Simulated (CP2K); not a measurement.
## Al₂BiAs: one setting at a time in CP2K

Simulated with CP2K 2026.2. This is a test of settings. The cell was built from a prototype and was relaxed with r2SCAN in plane waves (unnamed code). It may be hypothetical. All runs are without spin polarisation.

It is trigonal, R3m (No. 160); conventional cell a = 4.252 Å, c = 20.906 Å, 27.27 Å³ an atom. As has 4 Al at 2.47–2.56 Å; Bi has 4 Al at 2.67–2.73 Å; Al has 3 As at 2.56 Å and 1 Bi at 2.73 Å; Al has 1 As at 2.47 Å and 3 Bi at 2.67 Å.

The base run uses PBE in the DZVP-MOLOPT-SR basis.

```
&GLOBAL
 PROJECT run
 RUN_TYPE ENERGY_FORCE
 PRINT_LEVEL LOW
&END GLOBAL
&FORCE_EVAL
 METHOD QS
 STRESS_TENSOR ANALYTICAL
 &DFT
  BASIS_SET_FILE_NAME BASIS_MOLOPT
  POTENTIAL_FILE_NAME GTH_POTENTIALS
  &QS
   EXTRAPOLATION USE_GUESS
  &END QS
  &MGRID
   CUTOFF 350
   REL_CUTOFF 50
  &END MGRID
  &XC
   &XC_FUNCTIONAL PBE
   &END XC_FUNCTIONAL
  &END XC
  &KPOINTS
   SCHEME MONKHORST-PACK 5 5 5
   SYMMETRY F
   FULL_GRID F
  &END KPOINTS
  &SCF
   ADDED_MOS 10
   EPS_SCF 1e-6
   MAX_SCF 80
   &DIAGONALIZATION
   &END DIAGONALIZATION
   &MIXING
    METHOD BROYDEN_MIXING
    ALPHA 0.3
   &END MIXING
   &SMEAR
    METHOD FERMI_DIRAC
    ELECTRONIC_TEMPERATURE [K] 232
   &END SMEAR
   &PRINT
    &ITERATION_INFO
    &END ITERATION_INFO
   &END PRINT
  &END SCF
  &PRINT
   &BAND_STRUCTURE
    FILE_NAME bands.bs
    ADDED_MOS 6
    &KPOINT_SET
     UNITS B_VECTOR
     SPECIAL_POINT 0.00000000 0.00000000 0.00000000
     NPOINTS 0
    &END KPOINT_SET
    &KPOINT_SET
     UNITS B_VECTOR
     SPECIAL_POINT -0.50000000 -0.50000000 -0.50000000
     NPOINTS 0
    &END KPOINT_SET
    &KPOINT_SET
     UNITS B_VECTOR
     SPECIAL_POINT -0.50000000 -0.18734710 -0.81265290
     NPOINTS 0
    &END KPOINT_SET
    &KPOINT_SET
     UNITS B_VECTOR
     SPECIAL_POINT -0.18734710 0.18734710 -0.50000000
     NPOINTS 0
    &END KPOINT_SET
    &KPOINT_SET
     UNITS B_VECTOR
     SPECIAL_POINT 0.00000000 0.00000000 -0.50000000
     NPOINTS 0
    &END KPOINT_SET
    &KPOINT_SET
     UNITS B_VECTOR
     SPECIAL_POINT 0.00000000 0.34367355 -0.34367355
     NPOINTS 0
    &END KPOINT_SET
    &KPOINT_SET
     UNITS B_VECTOR
     SPECIAL_POINT -0.34367355 0.00000000 -0.65632645
     NPOINTS 0
    &END KPOINT_SET
    &KPOINT_SET
     UNITS B_VECTOR
     SPECIAL_POINT -0.50000000 0.00000000 -0.50000000
     NPOINTS 0
    &END KPOINT_SET
    &KPOINT_SET
     UNITS B_VECTOR
     SPECIAL_POINT -0.05000000 -0.05000000 -0.05000000
     NPOINTS 0
    &END KPOINT_SET
   &END BAND_STRUCTURE
  &END PRINT
 &END DFT
 &SUBSYS
  &CELL
   A 7.38829532 0.00000000 0.00000000
   B 6.16495255 4.07188749 0.00000000
   C 6.16495255 1.85217546 3.62625341
  &END CELL
  &COORD
   SCALED
   As -0.00043718 -0.00043718 -0.00043718
   Bi 0.50104189 0.50104189 0.50104189
   Al 0.63181113 0.63181113 0.63181113
   Al 0.11758416 0.11758416 0.11758416
  &END COORD
  &KIND As
   BASIS_SET DZVP-MOLOPT-SR-GTH
   POTENTIAL GTH-PBE
  &END KIND
  &KIND Bi
   BASIS_SET DZVP-MOLOPT-SR-GTH
   POTENTIAL GTH-PBE
  &END KIND
  &KIND Al
   BASIS_SET DZVP-MOLOPT-SR-GTH
   POTENTIAL GTH-PBE
  &END KIND
 &END SUBSYS
 &PRINT
  &STRESS_TENSOR
  &END STRESS_TENSOR
  &FORCES
  &END FORCES
 &END PRINT
&END FORCE_EVAL
```

Command: `cp2k.psmp -i run.inp`. It took 40 s on 2 threads of Arm Neoverse N1, with other jobs on the host, peak memory 0.57 GiB.

It converged with no gap (an overlap of 0.01 eV at the points read) and a pressure of 1.96 GPa (positive in compression). Pressures on CP2K's grid carry noise of some tenths of a GPa.

Each further run moved one setting: EPS_SCF (SCF threshold); XC_FUNCTIONAL (functional, with the PBE potentials kept); REL_CUTOFF (grid cutoff relative to the Gaussians, in Ry); ELECTRONIC_TEMPERATURE (smearing temperature in K); KPOINTS (Monkhorst-Pack mesh). Changes are from the base run, which isn't itself converged in every setting; energies of another Hamiltonian, functional, basis or charge aren't compared, and those at a high electronic temperature are mostly its entropy term. CP2K's gap is over the listed points.

```tsv
setting	how it ended	gap change (eV)	energy change (meV/atom)	pressure change (GPa)	time (s)
EPS_SCF = 1e-9	converged	0.00	0.0	0.00	68
XC_FUNCTIONAL = OLYP	converged	0.01	–	-0.19	44
XC_FUNCTIONAL = BLYP	converged	0.01	–	1.35	38
REL_CUTOFF = 80	converged	0.00	0.0	0.00	53
ELECTRONIC_TEMPERATURE = 1000	converged	0.00	-0.8	0.01	42
KPOINTS = 1x1x1 (poor on purpose)	converged	0.12	4231.6	16.52	55
```

EPS_SCF = 1e-9 changes nothing that matters here. REL_CUTOFF = 80 changes nothing that matters here. ELECTRONIC_TEMPERATURE = 1000 changes nothing that matters here.

Spin-orbit coupling is left out; in compounds of Pb, Bi, Tl or Hg it can lower a gap by up to about 1 eV, split its edges or invert the bands.
